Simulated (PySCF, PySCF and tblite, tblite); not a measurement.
# C7H14O: conformers and averaged spectra

Which conformers does C7H14O (`COC1CCCCC1`) populate, and what do their averaged NMR parameters look like?

Programs: PySCF 2.14.0 with density-fitted response routines of our own, and tblite 0.8.0. All values are computed, except where a source is named. Atoms count from 0 throughout.

### Step 1. The molecule as given

22 atoms, charge 0, multiplicity 1; geometry from: MMFF94s geometry.

Bonds of the start (Å): C0–H10 1.09, C0–H8 1.09, C0–H9 1.10, C0–O1 1.44, C2–C3 1.52, C2–C7 1.54, C2–H11 1.10, C3–C4 1.53, C3–H12 1.08, C3–H13 1.11, C4–C5 1.53, C4–H14 1.09, C4–H15 1.09, C5–C6 1.53, C5–H16 1.09, C5–H17 1.10, C6–C7 1.53, C6–H18 1.11, C6–H19 1.09, C7–H20 1.10, C7–H21 1.09, O1–C2 1.43.

### Step 2. GFN2-xTB relaxation, conformer 1

What the job is given:

```
{"job": {"xc": "GFN2-xTB", "basis": "xTB", "kind": "relax"}, "charge": 0, "multiplicity": 1}
C      3.047100     0.394600    -0.003500
O      1.851900     0.681400    -0.750200
C      0.661600     0.427600    -0.004800
C      0.347000    -1.062000     0.060000
C     -1.017900    -1.344400     0.702300
C     -2.135700    -0.589800    -0.027600
C     -1.835100     0.908500    -0.107100
C     -0.468300     1.177000    -0.731000
H      3.902200     0.695100    -0.607900
H      3.052900     0.967800     0.934600
H      3.124300    -0.673500     0.204100
H      0.743800     0.844700     1.004900
H      0.387100    -1.504300    -0.927700
H      1.122900    -1.586700     0.648300
H     -1.001500    -1.036100     1.752500
H     -1.227300    -2.417200     0.682900
H     -3.080700    -0.748000     0.497700
H     -2.248300    -0.997200    -1.038700
H     -1.862300     1.340200     0.910700
H     -2.612600     1.407200    -0.679400
H     -0.493700     0.882100    -1.788100
H     -0.267800     2.252000    -0.732900
```

The run is started by

```bash
> OMP_NUM_THREADS=1 python ens_run.py task.json out
```

One launch serves the whole session.

The log of the run:

```text
step      E/eV     max force
  0    -713.08679    1.099
  1    -713.12753    0.273
  2    -713.13382    0.234
  3    -713.14006    0.238
  4    -713.14514    0.224
  5    -713.14861    0.116
  6    -713.15062    0.122
  7    -713.15198    0.097
  8    -713.15326    0.106
  9    -713.15457    0.094
 10    -713.15587    0.095
 11    -713.15713    0.111
 12    -713.15833    0.110
 13    -713.15937    0.088
 14    -713.16014    0.071
 15    -713.16067    0.067
 16    -713.16109    0.059
 17    -713.16147    0.045
 18    -713.16181    0.042
 19    -713.16211    0.041
 20    -713.16234    0.034
 21    -713.16234    0.034
 22    -713.16243    0.025
 23    -713.16256    0.021
 24    -713.16260    0.023
 25    -713.16269    0.023
 26    -713.16274    0.019
 27    -713.16280    0.019
 28    -713.16285    0.021
 29    -713.16290    0.017
 30    -713.16296    0.018
 31    -713.16303    0.022
 32    -713.16309    0.022
 33    -713.16314    0.017
 34    -713.16318    0.016
 35    -713.16322    0.016
 36    -713.16328    0.020
 37    -713.16334    0.021
 38    -713.16340    0.015
 39    -713.16344    0.014
 40    -713.16348    0.016
 41    -713.16352    0.017
 42    -713.16356    0.013
 43    -713.16359    0.009
 44    -713.16360    0.009
 45    -713.16361    0.009
 46    -713.16363    0.009
 47    -713.16364    0.007
 48    -713.16366    0.009
 49    -713.16368    0.011
 50    -713.16370    0.010
 51    -713.16372    0.010
 52    -713.16375    0.012
 53    -713.16377    0.011
 54    -713.16380    0.011
 55    -713.16382    0.010
 56    -713.16383    0.010
 57    -713.16385    0.011
 58    -713.16387    0.011
 59    -713.16388    0.007
 60    -713.16389    0.007
 61    -713.16390    0.006
 62    -713.16391    0.006
 63    -713.16391    0.006
 64    -713.16392    0.005
 65    -713.16392    0.006
 66    -713.16393    0.006
 67    -713.16393    0.007
 68    -713.16394    0.005
 69    -713.16394    0.005
 70    -713.16395    0.005
 71    -713.16395    0.006
 72    -713.16396    0.005
 73    -713.16396    0.005
 74    -713.16396    0.006
 75    -713.16397    0.005
 76    -713.16397    0.005
 77    -713.16398    0.004
```

Relaxing gained 0.077 eV and moved the atoms by 0.06 Å on average (rms).

GFN2-xTB relaxation, conformer 2:

What the job is given:

```
{"job": {"xc": "GFN2-xTB", "basis": "xTB", "kind": "relax"}, "charge": 0, "multiplicity": 1}
C     -2.540000     0.010700    -1.156100
O     -1.347300     0.623600    -0.720900
C     -0.842600     0.078900     0.526500
C      0.111000     1.122000     1.113600
C      1.379100     1.277100     0.291100
C      2.072900    -0.058400     0.046800
C      1.129900    -1.091000    -0.549400
C     -0.124500    -1.249300     0.309500
H     -2.871400     0.529300    -2.059000
H     -2.397400    -1.040300    -1.399200
H     -3.334900     0.110700    -0.399400
H     -1.694000    -0.055600     1.219300
H     -0.391500     2.089800     1.206000
H      0.392100     0.808000     2.136100
H      2.063400     1.976900     0.790300
H      1.126000     1.734600    -0.670000
H      2.475100    -0.428900     1.004700
H      2.933800     0.079500    -0.618200
H      1.642800    -2.055700    -0.618600
H      0.857900    -0.795400    -1.558400
H     -0.794700    -1.972700    -0.176200
H      0.144100    -1.674500     1.280700
```

The log of the run:

```text
step      E/eV     max force
  0    -713.07176    0.937
  1    -713.10115    0.212
  2    -713.10605    0.201
  3    -713.11164    0.218
  4    -713.11624    0.222
  5    -713.11911    0.129
  6    -713.12064    0.101
  7    -713.12188    0.097
  8    -713.12309    0.118
  9    -713.12430    0.093
 10    -713.12557    0.101
 11    -713.12708    0.113
 12    -713.12895    0.144
 13    -713.13085    0.152
 14    -713.13233    0.094
 15    -713.13332    0.069
 16    -713.13404    0.056
 17    -713.13460    0.072
 18    -713.13497    0.055
 19    -713.13517    0.040
 20    -713.13532    0.033
 21    -713.13532    0.033
 22    -713.13539    0.019
 23    -713.13551    0.025
 24    -713.13556    0.022
 25    -713.13568    0.023
 26    -713.13576    0.020
 27    -713.13582    0.021
 28    -713.13587    0.020
 29    -713.13591    0.013
 30    -713.13594    0.013
 31    -713.13597    0.014
 32    -713.13599    0.016
 33    -713.13601    0.014
 34    -713.13603    0.010
 35    -713.13605    0.011
 36    -713.13609    0.016
 37    -713.13612    0.017
 38    -713.13616    0.013
 39    -713.13618    0.009
 40    -713.13620    0.011
 41    -713.13623    0.016
 42    -713.13627    0.016
 43    -713.13631    0.013
 44    -713.13633    0.012
 45    -713.13636    0.013
 46    -713.13639    0.015
 47    -713.13643    0.018
 48    -713.13647    0.016
 49    -713.13651    0.014
 50    -713.13654    0.012
 51    -713.13657    0.011
 52    -713.13659    0.008
 53    -713.13660    0.011
 54    -713.13662    0.011
 55    -713.13664    0.015
 56    -713.13667    0.016
 57    -713.13671    0.015
 58    -713.13675    0.017
 59    -713.13679    0.019
 60    -713.13684    0.017
 61    -713.13687    0.012
 62    -713.13689    0.010
 63    -713.13691    0.008
 64    -713.13692    0.008
 65    -713.13693    0.008
 66    -713.13694    0.009
 67    -713.13696    0.010
 68    -713.13698    0.010
 69    -713.13699    0.011
 70    -713.13702    0.012
 71    -713.13705    0.013
 72    -713.13708    0.012
 73    -713.13711    0.011
 74    -713.13714    0.010
 75    -713.13715    0.008
 76    -713.13717    0.007
 77    -713.13718    0.007
 78    -713.13718    0.005
 79    -713.13719    0.005
 80    -713.13720    0.006
 81    -713.13721    0.008
 82    -713.13722    0.009
 83    -713.13723    0.008
 84    -713.13725    0.008
 85    -713.13726    0.010
 86    -713.13728    0.009
 87    -713.13729    0.008
 88    -713.13730    0.005
 89    -713.13730    0.005
 90    -713.13731    0.006
 91    -713.13731    0.004
 92    -713.13732    0.003
```

The energy fell by 0.066 eV, and the atoms moved 0.08 Å (root mean square).

### Step 3. Shieldings, conformer 1: B97-2/pcSseg-1 in chloroform

What the job is given:

```
{"job": {"xc": "B97-2", "basis": "pcSseg-1", "solvent": "chloroform", "kind": "nmr", "pop": true}, "charge": 0, "multiplicity": 1}
C      3.027201     0.412556     0.008142
O      1.853371     0.692589    -0.706399
C      0.647062     0.414358    -0.014595
C      0.331345    -1.084864     0.047834
C     -1.020314    -1.321645     0.714734
C     -2.128361    -0.584079    -0.029880
C     -1.819819     0.908486    -0.090202
C     -0.469646     1.149249    -0.756011
H      3.849839     0.798931    -0.591463
H      3.025647     0.911268     0.986246
H      3.173745    -0.662720     0.162452
H      0.723108     0.807332     1.014789
H      0.319331    -1.476485    -0.971493
H      1.111527    -1.609695     0.603227
H     -0.980683    -0.966340     1.747514
H     -1.234049    -2.392257     0.738106
H     -3.085132    -0.747299     0.470577
H     -2.208040    -0.978977    -1.044923
H     -1.802327     1.315713     0.923646
H     -2.600276     1.430115    -0.647279
H     -0.487155     0.788435    -1.785476
H     -0.236785     2.214717    -0.780394
```

The log of the run:

```text
coarse grid: 17368 points
cycle   1  E = -350.0931812780  dE =  8.400e-01  |g| = 6.244e-01  |ddm| = 4.003e+00
cycle   2  E = -350.0356989326  dE =  5.748e-02  |g| = 8.444e-01  |ddm| = 1.351e+00
cycle   3  E = -350.1764317219  dE = -1.407e-01  |g| = 8.141e-02  |ddm| = 8.475e-01
cycle   4  E = -350.1774173274  dE = -9.856e-04  |g| = 3.796e-02  |ddm| = 7.978e-02
cycle   5  E = -350.1777293728  dE = -3.120e-04  |g| = 6.465e-03  |ddm| = 3.556e-02
cycle   6  E = -350.1777378934  dE = -8.521e-06  |g| = 1.830e-03  |ddm| = 7.120e-03
final grid: 164872 points
cycle   7  E = -350.2309975931  dE = -9.717e-05  |g| = 6.682e-03  |ddm| = 4.000e-02
cycle   8  E = -350.2309869700  dE =  1.062e-05  |g| = 1.028e-02  |ddm| = 1.335e-02
cycle   9  E = -350.2310056096  dE = -1.864e-05  |g| = 3.126e-04  |ddm| = 8.046e-03
cycle  10  E = -350.2310056179  dE = -8.280e-09  |g| = 2.401e-04  |ddm| = 4.398e-04
cycle  11  E = -350.2310056309  dE = -1.303e-08  |g| = 3.340e-05  |ddm| = 1.961e-04
cycle  12  E = -350.2310056312  dE = -2.454e-10  |g| = 7.172e-06  |ddm| = 3.494e-05
converged SCF energy = -350.2310056312

GIAO shielding tensors (ppm)
atom      isotropic    diamagn.    paramagn.     s11        s22        s33       span
  0 C      128.635     243.382    -114.747     93.193    110.080    182.633     89.440
  1 O      289.012     398.001    -108.989    256.021    272.485    338.530     82.509
  2 C      102.789     247.604    -144.815     77.167     82.892    148.307     71.139
  3 C      153.288     250.068     -96.780    137.011    157.406    165.445     28.434
  4 C      158.001     248.053     -90.051    153.788    153.944    166.272     12.485
  5 C      156.579     247.752     -91.173    152.720    156.942    160.073      7.353
  6 C      157.325     247.903     -90.578    152.759    154.346    164.869     12.110
  7 C      148.701     247.117     -98.416    140.188    146.183    159.731     19.543
  8 H       27.985      27.638       0.346     23.814     25.417     34.723     10.909
  9 H       28.629      29.159      -0.529     24.963     25.987     34.939      9.977
 10 H       27.989      29.577      -1.587     23.353     26.399     34.216     10.862
 11 H       28.779      34.185      -5.406     25.920     30.003     30.415      4.496
 12 H       30.938      32.823      -1.885     27.570     29.688     35.558      7.988
 13 H       29.446      32.611      -3.165     24.008     29.614     34.716     10.708
 14 H       30.633      31.632      -0.999     26.846     28.771     36.283      9.437
 15 H       29.981      29.776       0.206     24.735     28.059     37.150     12.415
 16 H       30.169      28.865       1.305     25.435     27.892     37.181     11.746
 17 H       30.700      30.674       0.025     27.330     28.352     36.417      9.087
 18 H       30.520      31.152      -0.632     26.893     28.566     36.101      9.208
 19 H       30.012      29.161       0.851     24.852     27.936     37.247     12.395
 20 H       30.607      32.071      -1.465     27.338     29.606     34.875      7.537
 21 H       29.935      31.232      -1.297     25.382     28.901     35.524     10.143
```

It took 37 s on 1 thread of Arm Neoverse V2, shared host; peak memory 1.1 GiB.

This run: HOMO -6.87 eV, LUMO 1.63 eV; dipole 1.59 D.

The fields below are evaluated on a grid from the run's orbitals.

Frontier orbitals at B97-2/pcSseg-1, with the share of their density that lies nearest to each atom:

```
orbital  energy (eV)                                                                           lies on
   HOMO        -6.87                                                          O1 55 %; C3 9 %; H10 8 %
   LUMO         1.63  H11, H13, H14 about 10 % each; H16, H18 about 8 % each; 4 H atoms about 6 % each
```

ELF in a plane through or near 11 of the atoms.

Ten even steps from '0' (0.00) to '9' (1.00):
```
0000000000000000000000000000
0000000000000000000000000000
0000000000000000000000000000
0000000000006982000000000000
0000000000039996006840000000
0000000001009997169994000000
0000000025304986579995000000
0001785138714717918950000000
0005999557763876647400000000
0004998257648230398555300000
0000245352148931352699910000
0000028982037666694899900000
0000069991188486464388600000
0000039940799845795000000000
0000001200799606999200000000
0000000000286106999400000000
0000000000000002896100000000
0000000000000000000000000000
0000000000000000000000000000
0000000000000000000000000000
```
The map spans 13.0 Å across and 9.9 Å up, centred on the molecule. Atoms in the plane (x, y in Å): C0 (-3.1, 0.0), C2 (-0.7, 0.3), C4 (1.2, -1.4), C5 (2.2, -0.3), C6 (1.7, 1.1), H10 (-3.1, -1.0), H13 (-0.9, -1.8), H15 (1.5, -2.4), H16 (3.2, -0.5), H19 (2.4, 1.8), H21 (0.0, 2.4).

On the surface of density 0.002 e/bohr³ the electrostatic potential runs from -1.68 V near O1 to 0.63 V near H10.

### Step 4. Single-point energy, conformer 1: B3LYP/def2-SVP in chloroform

Changed since step 3:

```diff
@@ -1,2 +1,2 @@
-{"job": {"xc": "B97-2", "basis": "pcSseg-1", "solvent": "chloroform", "kind": "nmr", "pop": true}, "charge": 0, "multiplicity": 1}
+{"job": {"xc": "B3LYP", "basis": "def2-SVP", "solvent": "chloroform", "kind": "sp"}, "charge": 0, "multiplicity": 1}
 C      3.027201     0.412556     0.008142
```

The log of the run:

```text
coarse grid: 17368 points
cycle   1  E = -349.9713429408  dE =  7.899e-01  |g| = 6.502e-01  |ddm| = 4.720e+00
cycle   2  E = -349.8972597577  dE =  7.408e-02  |g| = 9.046e-01  |ddm| = 2.114e+00
cycle   3  E = -350.0660068058  dE = -1.687e-01  |g| = 8.739e-02  |ddm| = 1.356e+00
cycle   4  E = -350.0671701444  dE = -1.163e-03  |g| = 4.287e-02  |ddm| = 1.181e-01
cycle   5  E = -350.0675819261  dE = -4.118e-04  |g| = 7.256e-03  |ddm| = 5.070e-02
cycle   6  E = -350.0675931536  dE = -1.123e-05  |g| = 2.031e-03  |ddm| = 1.123e-02
cycle   7  E = -350.0675941314  dE = -9.778e-07  |g| = 3.204e-04  |ddm| = 2.333e-03
final grid: 164872 points
cycle   8  E = -350.1440707555  dE = -6.412e-05  |g| = 7.076e-03  |ddm| = 5.110e-02
cycle   9  E = -350.1440615503  dE =  9.205e-06  |g| = 9.664e-03  |ddm| = 1.614e-02
cycle  10  E = -350.1440830253  dE = -2.148e-05  |g| = 9.973e-04  |ddm| = 9.672e-03
cycle  11  E = -350.1440832219  dE = -1.965e-07  |g| = 2.280e-04  |ddm| = 1.591e-03
cycle  12  E = -350.1440832316  dE = -9.720e-09  |g| = 5.448e-05  |ddm| = 3.186e-04
cycle  13  E = -350.1440832322  dE = -5.800e-10  |g| = 2.052e-05  |ddm| = 7.374e-05
converged SCF energy = -350.1440832322
```

Wall time 12 s (1 thread of Arm Neoverse V2, shared host); peak memory 0.81 GiB.

Key values: HOMO -6.76 eV, LUMO 1.59 eV; dipole 1.46 D.

### Step 5. Shieldings, conformer 2: B97-2/pcSseg-1 in chloroform

What the job is given:

```
{"job": {"xc": "B97-2", "basis": "pcSseg-1", "solvent": "chloroform", "kind": "nmr", "pop": false}, "charge": 0, "multiplicity": 1}
C     -2.487122     0.014979    -1.176709
O     -1.338582     0.637282    -0.670817
C     -0.842287     0.091930     0.539761
C      0.128714     1.115218     1.134301
C      1.360935     1.271488     0.248429
C      2.063648    -0.069131     0.062573
C      1.099580    -1.080508    -0.548125
C     -0.125544    -1.251480     0.344406
H     -2.821239     0.624888    -2.014778
H     -2.288664    -1.002278    -1.534353
H     -3.282504    -0.028504    -0.420906
H     -1.688628    -0.053550     1.235737
H     -0.383946     2.073513     1.227674
H      0.422586     0.780037     2.131048
H      2.043917     1.997159     0.694888
H      1.043058     1.651169    -0.723219
H      2.414075    -0.437056     1.030529
H      2.934103     0.053329    -0.585288
H      1.595864    -2.043926    -0.684749
H      0.775884    -0.720413    -1.526456
H     -0.810099    -1.982267    -0.090976
H      0.175839    -1.622494     1.326180
```

The log of the run:

```text
coarse grid: 17368 points
cycle   1  E = -350.0885549884  dE =  8.499e-01  |g| = 6.340e-01  |ddm| = 3.996e+00
cycle   2  E = -350.0155561758  dE =  7.300e-02  |g| = 8.914e-01  |ddm| = 1.359e+00
cycle   3  E = -350.1747351140  dE = -1.592e-01  |g| = 8.315e-02  |ddm| = 8.804e-01
cycle   4  E = -350.1758009711  dE = -1.066e-03  |g| = 3.663e-02  |ddm| = 8.071e-02
cycle   5  E = -350.1760862864  dE = -2.853e-04  |g| = 7.281e-03  |ddm| = 3.379e-02
cycle   6  E = -350.1760968855  dE = -1.060e-05  |g| = 1.975e-03  |ddm| = 7.792e-03
cycle   7  E = -350.1760977470  dE = -8.615e-07  |g| = 2.936e-04  |ddm| = 1.664e-03
final grid: 164872 points
cycle   8  E = -350.2298152667  dE = -1.073e-04  |g| = 5.107e-03  |ddm| = 4.270e-02
cycle   9  E = -350.2298102532  dE =  5.014e-06  |g| = 7.520e-03  |ddm| = 9.538e-03
cycle  10  E = -350.2298199429  dE = -9.690e-06  |g| = 3.914e-04  |ddm| = 5.395e-03
cycle  11  E = -350.2298199617  dE = -1.880e-08  |g| = 2.512e-04  |ddm| = 6.068e-04
cycle  12  E = -350.2298199766  dE = -1.489e-08  |g| = 3.395e-05  |ddm| = 2.086e-04
cycle  13  E = -350.2298199769  dE = -2.524e-10  |g| = 7.056e-06  |ddm| = 3.649e-05
converged SCF energy = -350.2298199769

GIAO shielding tensors (ppm)
atom      isotropic    diamagn.    paramagn.     s11        s22        s33       span
  0 C      128.453     243.132    -114.679     93.395    108.717    183.247     89.852
  1 O      304.222     400.208     -95.987    275.867    302.894    333.904     58.037
  2 C      107.918     246.396    -138.478     83.870     87.844    152.041     68.171
  3 C      149.544     247.401     -97.857    138.867    150.459    159.307     20.440
  4 C      161.157     246.930     -85.773    153.510    159.201    170.760     17.250
  5 C      155.809     247.867     -92.058    151.933    156.204    159.290      7.356
  6 C      162.036     247.162     -85.125    153.551    159.729    172.829     19.278
  7 C      156.863     249.731     -92.868    143.185    158.400    169.003     25.818
  8 H       27.924      28.400      -0.477     23.708     25.257     34.806     11.098
  9 H       28.094      29.990      -1.895     23.442     26.440     34.401     10.960
 10 H       28.665      28.670      -0.005     24.697     25.922     35.374     10.677
 11 H       28.314      32.743      -4.430     25.454     27.204     32.284      6.830
 12 H       30.009      30.799      -0.789     25.791     28.183     36.054     10.263
 13 H       30.372      31.326      -0.953     27.170     28.023     35.923      8.753
 14 H       30.378      29.257       1.121     25.251     28.141     37.740     12.489
 15 H       30.060      31.399      -1.339     26.474     29.204     34.504      8.030
 16 H       30.612      30.579       0.033     27.030     28.507     36.300      9.270
 17 H       30.115      29.273       0.842     25.471     27.772     37.103     11.632
 18 H       30.388      29.959       0.430     25.145     28.307     37.713     12.567
 19 H       30.149      31.879      -1.730     26.438     29.422     34.588      8.150
 20 H       29.597      32.210      -2.613     25.137     28.649     35.005      9.869
 21 H       30.714      32.368      -1.654     27.548     28.137     36.457      8.909
```

Wall time 28 s (1 thread of Arm Neoverse V2, shared host); peak memory 1.1 GiB.

Key values: HOMO -6.90 eV, LUMO 1.52 eV; dipole 1.46 D.

### Step 6. Single-point energy, conformer 2: B3LYP/def2-SVP in chloroform

Changed since step 5:

```diff
@@ -1,2 +1,2 @@
-{"job": {"xc": "B97-2", "basis": "pcSseg-1", "solvent": "chloroform", "kind": "nmr", "pop": false}, "charge": 0, "multiplicity": 1}
+{"job": {"xc": "B3LYP", "basis": "def2-SVP", "solvent": "chloroform", "kind": "sp"}, "charge": 0, "multiplicity": 1}
 C     -2.487122     0.014979    -1.176709
```

The log of the run:

```text
coarse grid: 17368 points
cycle   1  E = -349.9678862701  dE =  7.990e-01  |g| = 6.569e-01  |ddm| = 4.700e+00
cycle   2  E = -349.8766018794  dE =  9.128e-02  |g| = 9.502e-01  |ddm| = 1.813e+00
cycle   3  E = -350.0648794824  dE = -1.883e-01  |g| = 8.992e-02  |ddm| = 1.156e+00
cycle   4  E = -350.0661589755  dE = -1.279e-03  |g| = 4.197e-02  |ddm| = 1.152e-01
cycle   5  E = -350.0665476730  dE = -3.887e-04  |g| = 8.165e-03  |ddm| = 4.724e-02
cycle   6  E = -350.0665616145  dE = -1.394e-05  |g| = 2.154e-03  |ddm| = 1.225e-02
cycle   7  E = -350.0665626767  dE = -1.062e-06  |g| = 3.115e-04  |ddm| = 2.292e-03
final grid: 164872 points
cycle   8  E = -350.1431608998  dE = -7.121e-05  |g| = 6.864e-03  |ddm| = 5.549e-02
cycle   9  E = -350.1431536287  dE =  7.271e-06  |g| = 8.892e-03  |ddm| = 1.591e-02
cycle  10  E = -350.1431729839  dE = -1.936e-05  |g| = 7.878e-04  |ddm| = 8.854e-03
cycle  11  E = -350.1431730963  dE = -1.123e-07  |g| = 2.830e-04  |ddm| = 1.176e-03
cycle  12  E = -350.1431731112  dE = -1.499e-08  |g| = 6.610e-05  |ddm| = 3.453e-04
cycle  13  E = -350.1431731120  dE = -7.894e-10  |g| = 2.404e-05  |ddm| = 9.002e-05
converged SCF energy = -350.1431731120
```

Run time: 12 s. Hardware: 1 thread of Arm Neoverse V2, shared host; peak memory 0.81 GiB.

Key values: HOMO -6.82 eV, LUMO 1.46 eV; dipole 1.37 D.

(Part 1 of 2 ends here.)
